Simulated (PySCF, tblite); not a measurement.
# C5H8BF3O: geometry, infrared bands and NMR shifts

Aim: predict the infrared bands and NMR shifts of C5H8BF3O (`O[C@@]1(CB(F)F)CC[C@H]1F`).

Computed with tblite 0.8.0 and PySCF 2.14.0, with density-fitted response routines of our own, on a single molecule in the gas phase. Atoms are numbered from 0 throughout.

## 1. The starting structure

18 atoms, charge 0, multiplicity 1; geometry from: force field or distance geometry start.

Bonds of the start (Å): O0–C1 1.41, C1–C2 1.51, C2–B3 1.56, B3–F4 1.44, B3–F5 1.45, C1–C6 1.51, C6–C7 1.54, C7–C8 1.52, C8–F9 1.37, C8–C1 1.52, O0–H10 1.00, C2–H11 1.11, C2–H12 1.12, C6–H13 1.10, C6–H14 1.12, C7–H15 1.11, C7–H16 1.11, C8–H17 1.11.

## 2. Relaxing the molecule with GFN2-xTB

What the job is given:

```
{"job": {"kind": "relax", "xc": "GFN2-xTB", "basis": "xTB"}, "charge": 0, "multiplicity": 1}
O      0.289300    -0.928600     1.309200
C      0.074400    -0.280300     0.075300
C      1.286600    -0.202700    -0.817400
B      2.394100     0.605000    -0.071800
F      3.358300    -0.104500     0.727500
F      2.275900     2.040100     0.057800
C     -1.204500    -0.786400    -0.551000
C     -1.900300     0.170300     0.430600
C     -0.670900     1.038300     0.249900
F     -0.283300     1.763700     1.342600
H      0.119300    -1.898700     1.159300
H      1.012500     0.235700    -1.801200
H      1.637000    -1.257700    -0.921700
H     -1.430100    -1.852100    -0.393600
H     -1.372000    -0.403500    -1.595400
H     -2.853500     0.603200     0.069800
H     -1.969700    -0.321000     1.426400
H     -0.771600     1.585600    -0.707900
```

The run is started by

```
$ OMP_NUM_THREADS=1 python probes_run.py task.json out
```

This one command runs all jobs of the session in turn.

Standard output:

```text
step      E/eV     max force
  0    -933.89042    3.677
  1    -934.48686    2.261
  2    -934.70657    2.605
  3    -934.80199    0.844
  4    -934.88059    0.643
  5    -934.92180    0.830
  6    -934.95079    0.540
  7    -934.96615    0.323
  8    -934.97784    0.317
  9    -934.98724    0.260
 10    -934.99683    0.215
 11    -935.00693    0.253
 12    -935.01693    0.303
 13    -935.02682    0.315
 14    -935.03739    0.233
 15    -935.04869    0.233
 16    -935.05907    0.188
 17    -935.06711    0.223
 18    -935.07419    0.257
 19    -935.08285    0.269
 20    -935.09433    0.343
 21    -935.10718    0.293
 22    -935.11837    0.249
 23    -935.12651    0.215
 24    -935.13357    0.185
 25    -935.14027    0.297
 26    -935.14440    0.338
 27    -935.14918    0.167
 28    -935.15257    0.177
 29    -935.15811    0.201
 30    -935.16279    0.238
 31    -935.16701    0.168
 32    -935.16927    0.107
 33    -935.17096    0.081
 34    -935.17249    0.100
 35    -935.17367    0.083
 36    -935.17436    0.062
 37    -935.17488    0.086
 38    -935.17543    0.064
 39    -935.17606    0.051
 40    -935.17634    0.039
 41    -935.17657    0.042
 42    -935.17684    0.041
 43    -935.17717    0.043
 44    -935.17745    0.047
 45    -935.17766    0.038
 46    -935.17784    0.031
 47    -935.17801    0.028
 48    -935.17816    0.028
 49    -935.17825    0.018
 50    -935.17832    0.015
 51    -935.17840    0.021
 52    -935.17849    0.029
 53    -935.17859    0.027
 54    -935.17868    0.022
 55    -935.17876    0.024
 56    -935.17884    0.026
 57    -935.17895    0.027
 58    -935.17907    0.037
 59    -935.17920    0.036
 60    -935.17933    0.025
 61    -935.17944    0.031
 62    -935.17956    0.032
 63    -935.17966    0.025
 64    -935.17973    0.017
 65    -935.17977    0.013
 66    -935.17979    0.013
 67    -935.17981    0.011
 68    -935.17983    0.011
 69    -935.17985    0.010
 70    -935.17986    0.009
```

Relaxation path: (not every step is listed)

| step | energy from step 0 (eV) | largest force (eV/Å) |
| --- | --- | --- |
| 0 | 0.0000 | 3.6765 |
| 1 | -0.5964 | 2.2612 |
| 2 | -0.8162 | 2.6052 |
| 3 | -0.9116 | 0.8445 |
| 4 | -0.9902 | 0.6426 |
| 5 | -1.0314 | 0.8304 |
| 6 | -1.0604 | 0.5399 |
| 7 | -1.0757 | 0.3233 |
| 8 | -1.0874 | 0.3173 |
| 13 | -1.1364 | 0.3154 |
| 18 | -1.1838 | 0.2574 |
| 23 | -1.2361 | 0.2145 |
| 28 | -1.2622 | 0.1774 |
| 33 | -1.2805 | 0.0812 |
| 38 | -1.2850 | 0.0641 |
| 43 | -1.2868 | 0.0432 |
| 48 | -1.2877 | 0.0281 |
| 53 | -1.2882 | 0.0275 |
| 58 | -1.2887 | 0.0373 |
| 63 | -1.2892 | 0.0253 |
| 65 | -1.2894 | 0.0128 |
| 66 | -1.2894 | 0.0134 |
| 67 | -1.2894 | 0.0112 |
| 68 | -1.2894 | 0.0114 |
| 69 | -1.2894 | 0.0103 |
| 70 | -1.2894 | 0.0095 |

Close pairs (by a distance rule), those that changed most:

| bond | before (Å) | after (Å) | change (Å) |
| --- | --- | --- | --- |
| B3–F5 | 1.446 | 1.314 | -0.131 |
| B3–F4 | 1.439 | 1.314 | -0.125 |
| C1–C6 | 1.511 | 1.554 | +0.042 |
| C6–H14 | 1.125 | 1.087 | -0.038 |
| C1–C2 | 1.507 | 1.544 | +0.036 |
| O0–H10 | 0.996 | 0.964 | -0.032 |
| C1–C8 | 1.525 | 1.551 | +0.027 |
| C2–B3 | 1.560 | 1.587 | +0.027 |

The next job starts from the end point, and lists it.

## 3. Harmonic vibrations with GFN2-xTB

What the job is given:

```
{"job": {"kind": "ir", "xc": "GFN2-xTB", "basis": "xTB"}, "charge": 0, "multiplicity": 1}
O      0.423092    -0.969725     1.346167
C      0.034864    -0.328849     0.165858
C      1.215690    -0.178311    -0.816781
B      2.427011     0.589648    -0.137381
F      3.387838    -0.027741     0.513213
F      2.558058     1.896256    -0.192979
C     -1.277404    -0.897437    -0.441001
C     -2.056386     0.281981     0.162762
C     -0.732444     0.978681     0.495481
F     -0.613215     1.433134     1.775142
H      0.852839    -1.805513     1.131997
H      0.861004     0.355732    -1.698219
H      1.516244    -1.181701    -1.128535
H     -1.552746    -1.878858    -0.062699
H     -1.276589    -0.910248    -1.527746
H     -2.718859     0.822283    -0.507578
H     -2.589637     0.013676     1.070856
H     -0.468120     1.813311    -0.160215
```

Standard output:

```text
mode    cm-1     km/mol
  1      33.1      0.23
  2      42.8      0.10
  3      48.1      1.19
  4      93.9      1.39
  5     205.2      0.13
  6     233.4      3.21
  7     256.4    154.88
  8     275.4      4.72
  9     339.2      1.98
 10     398.5     31.69
 11     427.2      4.15
 12     440.1     39.08
 13     528.7     31.73
 14     545.8     19.82
 15     674.7     15.91
 16     766.6     12.02
 17     788.8      4.09
 18     821.4     14.40
 19     857.3      0.78
 20     937.2     10.70
 21     981.2     13.92
 22    1009.8      2.43
 23    1031.9      8.65
 24    1077.0      1.11
 25    1090.7      9.45
 26    1111.6     69.62
 27    1142.6    125.41
 28    1163.0     54.69
 29    1187.3     30.00
 30    1222.3     52.15
 31    1232.2      2.32
 32    1236.7     57.92
 33    1247.9     19.38
 34    1277.0    438.63
 35    1298.0    124.24
 36    1307.9    282.62
 37    1327.7     38.37
 38    1445.1      1.48
 39    1462.3      3.77
 40    1465.1      6.71
 41    2943.2     30.80
 42    2972.4     24.08
 43    3004.0     13.14
 44    3019.4     10.39
 45    3024.5     25.51
 46    3031.7     40.55
 47    3043.6     20.75
 48    3532.5      9.74
```

The strongest bands and the atoms that carry them (share of the mass-weighted mode):

| cm⁻¹ | km/mol | atoms |
| --- | --- | --- |
| 256 | 154.9 | H10 93 % |
| 1112 | 69.6 | C8 30 % |
| 1143 | 125.4 | C8 19 %, H10 18 %, C1 16 % |
| 1163 | 54.7 | C1 13 %, H13 12 % |
| 1237 | 57.9 | B3 29 %, H11 20 %, H12 10 % |
| 1277 | 438.6 | B3 37 %, C2 16 %, H11 11 %, C1 11 % |
| 1298 | 124.2 | H17 26 %, C1 20 %, H10 14 %, B3 13 % |
| 1308 | 282.6 | B3 57 %, H17 11 % |

## 4. Nuclear shieldings: PBE0/pcSseg-1

The job, as its differences from that of step 3:

```diff
@@ -1,2 +1,2 @@
-{"job": {"kind": "ir", "xc": "GFN2-xTB", "basis": "xTB"}, "charge": 0, "multiplicity": 1}
+{"job": {"kind": "nmr", "xc": "PBE0", "basis": "pcSseg-1"}, "charge": 0, "multiplicity": 1}
 O      0.423092    -0.969725     1.346167
```

Method: GIAO PBE0/pcSseg-1 NMR shielding, non-relativistic, gas phase.

Standard output:

```text
coarse grid: 15824 points
cycle   1  E = -594.1238179956  dE =  1.410e+00  |g| = 9.537e-01  |ddm| = 3.785e+00
cycle   2  E = -593.9954080005  dE =  1.284e-01  |g| = 1.341e+00  |ddm| = 1.650e+00
cycle   3  E = -594.2781722318  dE = -2.828e-01  |g| = 1.093e-01  |ddm| = 1.051e+00
cycle   4  E = -594.2804217236  dE = -2.249e-03  |g| = 4.270e-02  |ddm| = 1.175e-01
cycle   5  E = -594.2808240782  dE = -4.024e-04  |g| = 8.380e-03  |ddm| = 4.296e-02
cycle   6  E = -594.2808339806  dE = -9.902e-06  |g| = 3.707e-03  |ddm| = 7.842e-03
cycle   7  E = -594.2808363233  dE = -2.343e-06  |g| = 3.383e-04  |ddm| = 2.396e-03
final grid: 156248 points
cycle   8  E = -594.3667330788  dE = -8.939e-05  |g| = 1.073e-02  |ddm| = 3.926e-02
cycle   9  E = -594.3667113682  dE =  2.171e-05  |g| = 1.519e-02  |ddm| = 2.042e-02
cycle  10  E = -594.3667576480  dE = -4.628e-05  |g| = 1.404e-03  |ddm| = 1.217e-02
cycle  11  E = -594.3667579896  dE = -3.416e-07  |g| = 2.669e-04  |ddm| = 1.349e-03
cycle  12  E = -594.3667580013  dE = -1.173e-08  |g| = 6.422e-05  |ddm| = 2.288e-04
cycle  13  E = -594.3667580021  dE = -7.665e-10  |g| = 2.204e-05  |ddm| = 7.347e-05
converged SCF energy = -594.3667580021

GIAO shielding tensors (ppm)
atom      isotropic    diamagn.    paramagn.     s11        s22        s33       span
  0 O      252.760     389.667    -136.907    230.364    247.076    280.841     50.477
  1 C      107.095     246.087    -138.992     93.408    102.858    125.020     31.612
  2 C      154.208     254.332    -100.124    137.235    149.393    175.997     38.762
  3 B       73.351     192.185    -118.834     50.667     80.619     88.768     38.101
  4 F      230.706     466.121    -235.416     46.639    287.792    357.687    311.048
  5 F      235.596     467.200    -231.604     54.442    292.220    360.126    305.685
  6 C      152.273     250.225     -97.952    123.852    152.434    180.534     56.682
  7 C      160.649     252.688     -92.039    143.931    154.897    183.120     39.189
  8 C       94.994     243.342    -148.348     64.703     83.092    137.186     72.483
  9 F      380.964     470.355     -89.391    334.058    381.307    427.528     93.470
 10 H       30.751      33.994      -3.243     23.912     27.378     40.963     17.050
 11 H       30.626      32.453      -1.827     27.245     29.532     35.101      7.855
 12 H       30.558      31.923      -1.366     27.597     29.259     34.817      7.220
 13 H       29.789      30.942      -1.152     26.756     27.643     34.969      8.213
 14 H       30.135      31.817      -1.682     27.295     28.612     34.498      7.203
 15 H       29.398      29.480      -0.083     26.099     26.532     35.562      9.463
 16 H       29.221      29.742      -0.521     26.409     26.834     34.420      8.011
 17 H       26.798      31.430      -4.632     25.093     26.880     28.420      3.327
```

Wall time 51 s (1 thread of Arm Neoverse V1, shared host); peak memory 0.94 GiB.

The references, computed at this level on geometries of the same kind, shield at (ppm): 1H TMS 31.72, 13C TMS 186.9, 19F CFCl3 170.9, 17O H2O 336.1, 11B BF3·OEt2 100.1. Their shielding less the atom's gives the shift. The references are single molecules in the gas phase, so shifts against H2O, NH3, PH3, H3PO4 or CFCl3 are not on the usual liquid scales and can be off by tens of ppm. Atoms listed in one row are averaged.

| atoms | environment | σ (ppm) | δ (ppm) | δ scaled to CDCl3 |
| --- | --- | --- | --- | --- |
| C8 | sp3 CH bonded to F | 95.0 | 91.9 | 87.8 |
| C1 | fully substituted sp3 carbon bonded to O | 107.1 | 79.8 | 76.0 |
| C6 | sp3 CH2 in a ring | 152.3 | 34.7 | 31.9 |
| C2 | sp3 CH2 bonded to B | 154.2 | 32.7 | 30.0 |
| C7 | sp3 CH2 in a ring | 160.6 | 26.3 | 23.7 |
| H17 | hydrogen on an sp3 CH bonded to F | 26.80 | 4.92 | 4.74 |
| H16 | hydrogen on an sp3 CH2 in a ring | 29.22 | 2.50 | 2.46 |
| H15 | hydrogen on an sp3 CH2 in a ring | 29.40 | 2.32 | 2.29 |
| H13 | hydrogen on an sp3 CH2 in a ring | 29.79 | 1.93 | 1.92 |
| H14 | hydrogen on an sp3 CH2 in a ring | 30.14 | 1.58 | 1.60 |
| H12 | hydrogen on an sp3 CH2 bonded to B | 30.56 | 1.16 | 1.20 |
| H11 | hydrogen on an sp3 CH2 bonded to B | 30.63 | 1.09 | 1.13 |
| H10 | hydrogen on an alcohol oxygen | 30.75 | 0.97 | – |
| O0 | alcohol oxygen | 252.8 | 83.3 | – |
| B3 | boron bonded to C, 2 F | 73.4 | 26.7 | – |
| F4, F5 | fluorine bonded to B | 233.2 | -62.2 | – |
| F9 | fluorine on an sp3 carbon | 381.0 | -210.0 | – |

The scaled column applies a straight-line fit of computed shieldings to shifts measured in CDCl3, and one for carbons that bear F (root-mean-square error 0.16 ppm for H, 1.9 ppm for C).

Charges from the same density, by scheme (e):

| atoms | Mulliken | IAO | Hirshfeld | ESP fit |
| --- | --- | --- | --- | --- |
| O0 | -0.40 | -0.53 | -0.21 | -0.61 |
| C1 | -0.23 | 0.22 | 0.08 | 0.48 |
| C2 | -0.35 | -0.48 | -0.16 | -0.75 |
| B3 | 0.78 | 0.74 | 0.31 | 0.85 |
| F4, F5 | -0.28 | -0.31 | -0.14 | -0.32 |
| C6 | -0.09 | -0.29 | -0.08 | -0.16 |
| C7 | -0.21 | -0.29 | -0.08 | -0.23 |
| C8 | 0.30 | 0.17 | 0.06 | 0.24 |
| F9 | -0.32 | -0.30 | -0.11 | -0.25 |

Mayer bond orders: O0–C1 0.97, C1–C2 1.00, C2–B3 0.94, B3–F4 1.14, B3–F5 1.12, C1–C6 0.97, C6–C7 1.05, C7–C8 1.04, C8–F9 0.91, C8–C1 0.91.

Ring of atoms C1, C6, C7, C8: NICS(0) -1.2, NICS(1) -1.1, NICS(1)zz 2.9 ppm (means of both faces; NICS(1) differs between them: -2.9 and 0.6).

The two faces differ (NICS(1)zz 6.0 and -0.1 ppm).

Orbitals, density, ELF and potential are computed afterwards from the orbital file.

Frontier orbitals at PBE0/pcSseg-1, with the share of their density that lies nearest to each atom:

| orbital | energy (eV) | lies on |
| --- | --- | --- |
| HOMO | -7.94 | O0 39 %; C1, C6 about 13 % each; C2 8 % |
| LUMO | -0.04 | B3 41 %; F4, F5 about 9 % each; C1 6 % |

ELF in a plane through or near 6 of the atoms.

Values, 10 rows by 14 columns:
```
0.00 0.00 0.00 0.00 0.00 0.00 0.00 0.00 0.00 0.00 0.00 0.00 0.00 0.00
0.00 0.00 0.00 0.00 0.00 0.00 0.00 0.00 0.00 0.00 0.00 0.00 0.00 0.00
0.00 0.00 0.03 0.45 0.61 0.16 0.03 0.27 0.05 0.01 0.01 0.00 0.00 0.00
0.00 0.00 0.07 0.77 0.80 0.26 0.08 0.92 0.58 0.24 0.23 0.03 0.00 0.00
0.00 0.00 0.06 0.19 0.12 0.42 0.11 0.76 0.83 0.17 0.62 0.07 0.00 0.00
0.00 0.01 0.43 0.69 0.33 0.79 0.91 0.32 0.54 0.85 0.30 0.03 0.00 0.00
0.00 0.00 0.12 0.19 0.04 0.70 0.32 0.69 0.41 0.77 0.06 0.00 0.00 0.00
0.00 0.00 0.00 0.00 0.15 0.87 0.07 0.05 0.91 0.99 0.25 0.00 0.00 0.00
0.00 0.00 0.00 0.00 0.00 0.00 0.00 0.00 0.11 0.20 0.00 0.00 0.00 0.00
0.00 0.00 0.00 0.00 0.00 0.00 0.00 0.00 0.00 0.00 0.00 0.00 0.00 0.00
```
The map spans 11.9 Å across and 8.8 Å up, centred on the molecule. Atoms in the plane (x, y in Å): C1 (0.0, -0.3), B3 (-2.5, 0.4), C6 (1.3, -0.9), C7 (2.0, 0.4), C8 (0.7, 1.1), H13 (1.7, -1.8).

On the surface of density 0.002 e/bohr³ the electrostatic potential runs from -1.68 V near O0 to 2.17 V near H10.

## 5. Results

```
                                                                 quantity                                               value
                                strongest single infrared mode (GFN2-xTB)                               1277 cm⁻¹, 439 km/mol
                                             zero-point energy (GFN2-xTB)                                       82.3 kcal/mol
                                   13C shifts against TMS (PBE0/pcSseg-1)                    91.9, 79.8, 34.7, 32.7, 26.3 ppm
                                    1H shifts against TMS (PBE0/pcSseg-1)  4.92, 2.50, 2.32, 1.93, 1.58, 1.16, 1.09, 0.97 ppm
                                   17O shifts against H2O (PBE0/pcSseg-1)                                            83.3 ppm
                              11B shifts against BF3·OEt2 (PBE0/pcSseg-1)                                            26.7 ppm
19F shifts against CFCl3 (PBE0/pcSseg-1, means over atoms taken as alike)                                   -62.2, -210.0 ppm
                                    surface potential, least and greatest                                  -1.68 V and 2.17 V
```

Relaxing lowered the energy by 1.289 eV in 70 steps; the close pair that moved most is B3–F5, from 1.446 to 1.314 Å. No mode is imaginary among the 48: a minimum at this level. The strongest single mode, at 1277 cm⁻¹, is carried by B3, C2, H11, C1. Unscaled tight-binding wavenumbers are off by several per cent, some by more. Its intensities can rank the bands wrongly. The most deshielded carbon is C8 (sp3 CH bonded to F), at 91.9 ppm: deshielded by the electronegative neighbour. H17 (hydrogen on an sp3 CH bonded to F) lies farthest downfield among hydrogen, at 4.92 ppm; its carbon carries F, which withdraws density. At PBE0/pcSseg-1: The largest span, 308 ppm, is at F4, F5, where the paramagnetic term is -234 ppm.
